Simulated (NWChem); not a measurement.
bromotrifluoromethane (CBrF3); SMILES FC(Br)(F)F

Computed with NWChem. Medium grid unless said otherwise, to which SCAN and Minnesota functionals are sensitive. The geometry was optimised at PBE0/def2-SVP. Hybrids' shares of exact exchange are those that their runs print; pure functionals count as 0. The functionals differ in more than this share.

```csv
row,share of exact exchange,highest occupied level (eV)
PBE/def2-SVP,0.00,-7.51
BP86/def2-SVP,0.00,-7.63
B3LYP/def2-SVP,0.20,withheld
M06/def2-SVP,0.27,-9.17
MPW1K/def2-SVP,0.43,-10.17
BHandHLYP/def2-SVP,0.50,-10.33
```

Problem. Fit a straight line of the last column on the one before it, predict the withheld value, and compare with the run.

Solution. 
1. Means of the 5 shown rows: x = 0.240, y = -8.962. Slope Σ(x − x̄)(y − ȳ)/Σ(x − x̄)² = -1.260/0.2198 = -5.731; intercept -7.587.
2. The shown rows scatter about the line by 0.087 (root mean square); the largest residual is +0.12, at BHandHLYP/def2-SVP.
3. At x = 0.20 (B3LYP/def2-SVP; inside the shown range) the line gives -8.73.
4. The run gives -8.69, +0.04 from the line, 0.5 times the scatter.
